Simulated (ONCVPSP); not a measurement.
# Pseudopotential generation for copper: ONCV, PBE

Aim: build the potential from the settings below, then test how well it stands in for the atom: other configurations, scattering, ghost states and the plane-wave cutoff that it needs.

Program: ONCVPSP 4.0.1.1 (patched build). Reference atom: PBE, scalar-relativistic, spherical and spin-unpolarised. All values are calculated.

### Step 1. The design

The settings as typed:

- element: copper (Cu, Z = 29)
- type: optimised norm-conserving Vanderbilt (ONCV)
- frozen core: [Ne]
- valence charge: 19
- reference configuration: 3s2 3p6 3d10 4s1
- partial waves: 3s+4s: rc 1.10 bohr, ncon 5, nbas 9, qcut 10.6 1/bohr, 2 projectors; 3p: rc 1.00 bohr, ncon 5, nbas 9, qcut 16.7 1/bohr, 2 projectors, debl 4 Ha; 3d: rc 1.15 bohr, ncon 4, nbas 9, qcut 14.6 1/bohr, 2 projectors, debl 3.2 Ha
- local potential: polynomial inside 1.00 bohr (lpopt 5, dvloc0 4 Ha)
- core correction: Teter function, fcfact 6, rcfact 1.6

An earlier all-electron run gives the scale for the radii.

All-electron outer shells of the reference configuration (PBE, scalar-relativistic, ld1.x):

| shell | level (eV) | outermost node (bohr) | outermost maximum (bohr) |
| --- | --- | --- | --- |
| 2p | -916.98 | – | 0.16 |
| 3s | -114.70 | 0.29 | 0.61 |
| 3p | -72.14 | 0.26 | 0.62 |
| 3d | -5.04 | – | 0.60 |
| 4s | -4.61 | 0.89 | 2.27 |
| 4p | -0.70 | 0.97 | 3.65 |

### Step 2. Generation

File Cu.dat:

```
# ATOM AND REFERENCE CONFIGURATION
# atsym  z   nc   nv     iexc    psfile
  Cu 29.00    3    4        4      upf
#
#   n    l    f
    1    0    2.00
    2    0    2.00
    2    1    6.00
    3    0    2.00
    3    1    6.00
    3    2   10.00
    4    0    1.00
#
# PSEUDOPOTENTIAL AND OPTIMIZATION
# lmax
    2
#
#   l,   rc,      ep,       ncon, nbas, qcut
    0    1.10    0.00    5    9   10.60
    1    1.00    0.00    5    9   16.70
    2    1.15    0.00    4    9   14.60
#
# LOCAL POTENTIAL
# lloc, lpopt,  rc(5),   dvloc0
    4    5    1.00    4.00
#
# VANDERBILT-KLEINMAN-BYLANDER PROJECTORs
# l, nproj, debl
    0    2    3.90
    1    2    4.00
    2    2    3.20
#
# MODEL CORE CHARGE
# icmod, fcfact, rcfact
    3    6.00    1.60
#
# LOG DERIVATIVE ANALYSIS
# epsh1, epsh2, depsh
   -6.00    5.00    0.04
#
# OUTPUT GRID
# rlmax, drl
    6.00    0.01
#
# TEST CONFIGURATIONS
# ncnf
    4
# nvcnf
#   n    l    f
    4
    3    0    2.00
    3    1    6.00
    3    2   10.00
    4    0    0.00
#
    4
    3    0    2.00
    3    1    6.00
    3    2    9.00
    4    0    0.00
#
    4
    3    0    2.00
    3    1    6.00
    3    2    8.00
    4    0    0.00
#
    4
    3    0    2.00
    3    1    6.00
    3    2    7.00
    4    0    0.00
#
```

On the command line:

```sh
$ oncvpsp.x < Cu.dat > Cu.out
```

Output in Cu.out (without the consistency checks and plot data):

```text
ONCVPSP  (Optimized Norm-Conservinng Vanderbilt PSeudopotential)
scalar-relativistic version 4.0.1.1, modified

#   n    l    f        energy (Ha)
    1    0    2.00    -3.2527452E+02
    2    0    2.00    -3.9045224E+01
    2    1    6.00    -3.3698282E+01
    3    0    2.00    -4.2152924E+00
    3    1    6.00    -2.6512387E+00
    3    2   10.00    -1.8516466E-01
    4    0    1.00    -1.6941097E-01

Reference configufation results
  iterations    31
  all-electron total energy (Ha)   -1.65484922D+03

Begin loop to  construct optimized pseudo wave functions
and semi-local pseudopoentials for all angular momenta

Calculating optimized projector #   1

 for l=   0

    Fraction of norm inside rc  0.915403
    Optimizing pswf for qcut=  10.59 a_B^-1,  ecut=  56.06 Ha
    Residual kinetic energy error=  1.21D-04 Ha

    Energy error per electron        Cutoff
         Ha          eV             Ha
         0.01000     0.27211       37.16
         0.00100     0.02721       47.28
         0.00010     0.00272       59.23
         0.00001     0.00027      180.20

Calculating optimized projector #   2

 for l=   0

    Fraction of norm inside rc  0.025074
    Optimizing pswf for qcut=  10.59 a_B^-1,  ecut=  56.06 Ha
    Residual kinetic energy error=  1.98D-05 Ha

    Energy error per electron        Cutoff
         Ha          eV             Ha
         0.01000     0.27211       19.28
         0.00100     0.02721       38.47
         0.00010     0.00272       49.45
         0.00001     0.00027       64.77

   Wellstate for l =  1  n =  5
     eigenvalue =   1.3488
     asymptotic potential =   1.8488
     half-point radius =  3.6574

Calculating optimized projector #   1

 for l=   1

    Fraction of norm inside rc  0.815816
    Optimizing pswf for qcut=  16.71 a_B^-1,  ecut= 139.55 Ha
    Residual kinetic energy error=  1.41D-07 Ha

    Energy error per electron        Cutoff
         Ha          eV             Ha
         0.01000     0.27211       34.79
         0.00100     0.02721       80.20
         0.00010     0.00272      101.48
         0.00001     0.00027      116.84

Calculating optimized projector #   2

 for l=   1

    Fraction of norm inside rc  0.029887
    Optimizing pswf for qcut=  16.71 a_B^-1,  ecut= 139.55 Ha
    Residual kinetic energy error=  1.65D-08 Ha

    Energy error per electron        Cutoff
         Ha          eV             Ha
         0.01000     0.27211       25.56
         0.00100     0.02721       36.27
         0.00010     0.00272       82.14
         0.00001     0.00027      103.85

   Wellstate for l =  2  n =  5
     eigenvalue =   3.0148
     asymptotic potential =   3.5148
     half-point radius =  2.8607

Calculating optimized projector #   1

 for l=   2

    Fraction of norm inside rc  0.681080
    Optimizing pswf for qcut=  14.60 a_B^-1,  ecut= 106.51 Ha
    Residual kinetic energy error=  1.74D-05 Ha

    Energy error per electron        Cutoff
         Ha          eV             Ha
         0.01000     0.27211       66.66
         0.00100     0.02721       79.45
         0.00010     0.00272       89.99
         0.00001     0.00027      332.12

Calculating optimized projector #   2

 for l=   2

    Fraction of norm inside rc  0.068849
    Optimizing pswf for qcut=  14.60 a_B^-1,  ecut= 106.51 Ha
    Residual kinetic energy error=  1.58D-06 Ha

    Energy error per electron        Cutoff
         Ha          eV             Ha
         0.01000     0.27211       63.94
         0.00100     0.02721       79.18
         0.00010     0.00272       90.81
         0.00001     0.00027       99.42

Construct Vanderbilt / Kleinmman-Bylander projectors

B matrix Hermiticity error, ll=   0
   1   2    4.2628E-04

  Orthonormal projector coefficients  1.2135E+01 -1.1080E+00

B matrix Hermiticity error, ll=   1
   1   2   -4.6724E-04

  Orthonormal projector coefficients -4.5303E+00 -1.1871E+00

B matrix Hermiticity error, ll=   2
   1   2   -3.5617E-04

  Orthonormal projector coefficients -1.7773E+01 -5.0970E+00

Model core correction analysis
  based on d2Exc/dn_idn_j

d2excae - all-electron derivatives

   -4.338144D-02   -4.014180D-02   -2.757816D-02   -1.541291D-03
   -4.014198D-02   -3.848482D-02   -2.725529D-02   -1.864240D-03
   -2.757852D-02   -2.725551D-02   -2.460790D-02   -7.274296D-03
   -1.541147D-03   -1.863896D-03   -7.272240D-03   -3.482237D-02

d2excps - pseudofunction derivatives with no core correction

   -4.638261D-02   -4.102974D-02   -2.985195D-02   -1.791885D-03
   -4.103031D-02   -3.916770D-02   -2.985415D-02   -1.941144D-03
   -2.985251D-02   -2.985432D-02   -2.588686D-02   -7.322016D-03
   -1.791536D-03   -1.940800D-03   -7.319960D-03   -3.483920D-02

rms 2nd derivative error    1.514055E-03

rmatch, rhocmatch    0.3563   71.0408

Teter function model core charge with specified parameters

d2excps - pseudofunction derivatives with core correction

   -3.655637D-02   -3.551363D-02   -2.707766D-02   -1.277708D-03
   -3.551364D-02   -3.509193D-02   -2.750848D-02   -1.655662D-03
   -2.707781D-02   -2.750861D-02   -2.441634D-02   -7.178524D-03
   -1.277546D-03   -1.655308D-03   -7.176467D-03   -3.481279D-02

rms 2nd derivative error    2.522962E-03

Pseudoatom total energy -195.767313

Diagnostic tests using Vanderbilt-Kleinman-Bylander pseudopotentials
  1 or more projectors used as specified by nproj input data

   l    rcore       rmatch      e in        delta e   norm test  slope test

   0   1.1036626   1.1371722  -4.2152924  -0.0000010   1.0002533   1.0002456
   0   1.1036626   1.1371722  -0.1694110   0.0000066   1.0000631   1.0000559

   1   1.0029254   1.0333764  -2.6512387  -0.0000480   1.0002375   1.0002598
   1   1.0029254   1.0333764   1.3487613   0.0000075   1.0004373   1.0004373

   2   1.1508592   1.1858018  -0.1851647  -0.0000039   1.0001294   1.0001358
   2   1.1508592   1.1858018   3.0148353   0.0000650   1.0003111   1.0003111

 Testing for bound ghosts
   n   l    E NL Schr. Eq   E Basis Diag.   E Cutoff

   1   0       -4.215293       -4.215284    287.36
   2   0       -0.169404        0.125343    287.36

   2   1       -2.651287       -2.650958    393.29

   3   2       -0.185169       -0.172752    334.53

 Testing for highly-localized positive-energy ghosts
       l    <radius>/rc     E Basis Diag.   E Cutoff

Test configuration 0

   n   l     f        eae           eps        diff
   1   0  2.0000 -325.27451999
   2   0  2.0000  -39.04522397
   2   1  6.0000  -33.69828223
   3   0  2.0000   -4.21529237   -4.21529341   -1.04D-06
   3   1  6.0000   -2.65123870   -2.65128667   -4.80D-05
   3   2 10.0000   -0.18516466   -0.18516856   -3.90D-06
   4   0  1.0000   -0.16941097   -0.16940438    6.59D-06

    Total energies and differences
      AE_ref= -1.65484922D+03  AE_tst= -1.65484922D+03  dif=  0.00D+00
      PS_ref= -1.95767313D+02  PS_tst= -1.95767313D+02  dif=  1.42D-12
      PSP excitation error= -1.42D-12

Test configuration 1

   n   l     f        eae           eps        diff
   1   0  2.0000 -325.59186900
   2   0  2.0000  -39.35290449
   2   1  6.0000  -34.00678728
   3   0  2.0000   -4.53200588   -4.53162188    3.84D-04
   3   1  6.0000   -2.96913099   -2.96873224    3.99D-04
   3   2 10.0000   -0.50194273   -0.50197686   -3.41D-05

    Total energies and differences
      AE_ref= -1.65484922D+03  AE_tst= -1.65454971D+03  dif=  3.00D-01
      PS_ref= -1.95767313D+02  PS_tst= -1.95467898D+02  dif=  2.99D-01
      PSP excitation error=  9.82D-05

Test configuration 2

   n   l     f        eae           eps        diff
   1   0  2.0000 -326.21755518
   2   0  2.0000  -39.99094519
   2   1  6.0000  -34.64342349
   3   0  2.0000   -5.15541721   -5.15541879   -1.58D-06
   3   1  6.0000   -3.58743895   -3.58754422   -1.05D-04
   3   2  9.0000   -1.08881248   -1.08878081    3.17D-05

    Total energies and differences
      AE_ref= -1.65484922D+03  AE_tst= -1.65376575D+03  dif=  1.08D+00
      PS_ref= -1.95767313D+02  PS_tst= -1.94683840D+02  dif=  1.08D+00
      PSP excitation error= -5.04D-06

Test configuration 3

psatom: WARNING lschvkbb convergence error n,l,iter=   3   2   3
ea(ii),et,emin,emax -1.851686E-01 -2.036854E-01 -2.036854E-01 -2.036854E-01
run_config: WARNING for fully non-local PS atom, stg. 1
 WARNING no output for configuration 4

Test configuration 4

psatom: WARNING lschvkbb convergence error n,l,iter=   3   2   3
ea(ii),et,emin,emax -1.851686E-01 -2.036854E-01 -2.036854E-01 -2.036854E-01
run_config: WARNING for fully non-local PS atom, stg. 1
 WARNING no output for configuration 5
```

It took 2.9 s on 1 thread of Intel Xeon 6975P-C, shared host.

All-electron and pseudo partial waves u(r) = r·R(r), from the program's wave files:

| r (bohr) | 3p AE | 3p PS | 3s AE | 3s PS |
| --- | --- | --- | --- | --- |
| 0.057 | -0.3869 | 0.0259 | 0.1408 | 0.1260 |
| 0.115 | -0.6500 | 0.1033 | -0.5328 | 0.2581 |
| 0.172 | -0.5380 | 0.2245 | -0.6969 | 0.3943 |
| 0.230 | -0.2049 | 0.3840 | -0.4392 | 0.5401 |
| 0.288 | 0.1912 | 0.5663 | 0.0003 | 0.6902 |
| 0.345 | 0.5488 | 0.7501 | 0.4399 | 0.8356 |
| 0.402 | 0.8348 | 0.9208 | 0.8050 | 0.9702 |
| 0.460 | 1.0422 | 1.0650 | 1.0725 | 1.0870 |
| 0.518 | 1.1702 | 1.1677 | 1.2358 | 1.1752 |
| 0.575 | 1.2317 | 1.2240 | 1.3109 | 1.2290 |
| 0.632 | 1.2438 | 1.2384 | 1.3211 | 1.2483 |
| 0.690 | 1.2188 | 1.2166 | 1.2836 | 1.2329 |
| 0.747 | 1.1692 | 1.1687 | 1.2157 | 1.1868 |
| 0.805 | 1.1025 | 1.1024 | 1.1279 | 1.1149 |
| 0.862 | 1.0278 | 1.0276 | 1.0322 | 1.0277 |
| 0.920 | 0.9475 | 0.9473 | 0.9321 | 0.9310 |
| 0.977 | 0.8680 | 0.8678 | 0.8354 | 0.8351 |
| 1.035 | 0.7890 | 0.7888 | 0.7416 | 0.7414 |
| 1.092 | 0.7147 | 0.7145 | 0.6557 | 0.6555 |
| 1.150 | 0.6436 | 0.6434 | 0.5754 | 0.5753 |
| 1.208 | 0.5775 | 0.5773 | 0.5029 | 0.5028 |
| 1.265 | 0.5177 | 0.5176 | 0.4390 | 0.4388 |
| 1.322 | 0.4630 | 0.4629 | 0.3820 | 0.3819 |
| 1.380 | 0.4124 | 0.4123 | 0.3308 | 0.3307 |
| 1.438 | 0.3667 | 0.3666 | 0.2858 | 0.2857 |
| 1.495 | 0.3262 | 0.3261 | 0.2470 | 0.2470 |

Densities times 4π (e/bohr³); a dash where the program caps the true core:

```
r (bohr)  pseudo valence  true core  model core
   0.057           11.33          –       412.9
   0.172           24.99          –       318.8
   0.288           53.95      226.1       186.2
   0.402           78.38      32.06        81.1
   0.518           78.61      3.973       23.94
   0.632           59.56     0.4933       4.349
   0.747           37.83    0.05989      0.3103
   0.862           22.34   0.007244   0.0003115
   0.977           13.17   0.000889    0.008029
   1.092           7.956  0.0001104   0.0005821
   1.208           4.916  1.354e-05   0.0003167
   1.322           3.158  1.807e-06   0.0002054
   1.438           2.082  2.384e-07   2.627e-06
```

### Step 3. Transferability, from the output's test configurations

2 tests gave no usable energy difference (3s2 3p6 3d8 4s0; 3s2 3p6 3d7 4s0).

Excitation and ionisation energies from 3s2 3p6 3d10 4s1, with the error of the potential.

| valence configuration | charge | ΔE all-electron (eV) | error AE − PS (meV) |
| --- | --- | --- | --- |
| 3s2 3p6 3d10 4s0 | +1 | 8.150 | +2.7 |
| 3s2 3p6 3d9 4s0 | +2 | 29.483 | -0.1 |

### Step 4. Scattering by logarithmic derivatives

Taken from the files of the generation run. The phase is arctan(r·R′/R) of the radial function R, unwrapped, with energies in Ha. A pole is an energy at which the radial function vanishes at the test radius. The pseudo phase is shifted by a multiple of π to meet the all-electron one at the reference energy. Levels narrower than the energy grid can be missing from the poles. The last column is the largest difference on the grid between −0.5 and +0.5 Ha.

```tsv
channel	radius (bohr)	reference (Ha)	poles AE	poles PS	window around the reference with phases within 0.05 rad (Ha)	largest difference near zero (rad)
s	1.12	-0.17	-3.05	-3.05	the whole range	0.000
p	1.01	-2.65	-0.49	-0.49	the whole range	0.000
d	1.16	-0.19	1.10	1.10	the whole range	0.000
```

Phases (rad) along the scan:

```
E (Ha)    s AE    s PS    d AE    d PS
 -5.96   0.486   0.486   1.241   1.241
 -5.40  -0.189  -0.189   1.217   1.217
 -4.84  -0.902  -0.902   1.188   1.188
 -4.28  -1.266  -1.266   1.150   1.150
 -3.72  -1.446  -1.446   1.100   1.100
 -3.16  -1.554  -1.554   1.030   1.030
 -2.60  -1.628  -1.628   0.922   0.922
 -2.04  -1.687  -1.687   0.736   0.736
 -1.48  -1.738  -1.738   0.368   0.369
 -0.92  -1.787  -1.787  -0.312  -0.312
 -0.36  -1.837  -1.837  -0.961  -0.961
  0.20  -1.892  -1.892  -1.305  -1.305
  0.76  -1.957  -1.957  -1.492  -1.492
  1.32  -2.037  -2.037  -1.615  -1.615
  1.88  -2.142  -2.143  -1.714  -1.714
  2.44  -2.289  -2.289  -1.807  -1.807
  3.00  -2.501  -2.501  -1.909  -1.909
  3.56  -2.806  -2.807  -2.040  -2.040
  4.12  -3.194  -3.197  -2.229  -2.228
  4.68  -3.578  -3.581  -2.530  -2.528
```

### Step 5. Convergence and ghost test

From the same output: the cutoffs (Ha) at which the residual kinetic energy of the hardest occupied pseudo-wave falls to 1 and 0.1 mHa per electron are 80 Ha and 101 Ha.

The program's own ghost test: no bound ghost flagged; no localised positive-energy state flagged.

Cutoff (Ha) at which the first wave of each channel reaches a given error (Ha per electron):

| error | s | p | d |
| --- | --- | --- | --- |
| 1.0e-02 | 37.2 | 34.8 | 66.7 |
| 3.2e-03 | 42.6 | 64.4 | 73.0 |
| 1.0e-03 | 47.3 | 80.2 | 79.4 |
| 3.2e-04 | 52.0 | 91.9 | 85.0 |
| 1.0e-04 | 59.2 | 101.5 | 90.0 |
| 3.2e-05 | 149.3 | 109.7 | 96.5 |
| 1.0e-05 | 180.2 | 116.8 | 332.1 |

### Step 6. Outcome

| quantity | value |
| --- | --- |
| cutoffs for 1 and 0.1 mHa per electron, occupied waves | 80 Ha and 101 Ha |
| bound ghosts | none found |
| GHOST(+) flags | none at low energy |
| largest test error (AE − PS) | +2.7 meV, for 3s2 3p6 3d10 4s0 (2 tests unsolved) |
| largest phase difference near zero energy, channels read | 0.000 rad |
| rms error of d²Exc/dn², without and with the model core | 1.51 and 2.52 mHa |

The worst unpolarised test, 3s2 3p6 3d10 4s0, is off by 2.7 meV on 8.2 eV; by total energies transferability rates as very good where solved. Of the tests 2 gave no usable energy difference, which is a warning in itself. The potential is very hard: the looser tolerance needs 80 Ha. It is free of bound ghosts as far as tested. Near zero energy the phases of the channels with partial waves agree within 0.001 rad. All of this concerns the isolated atom, not yet a solid.
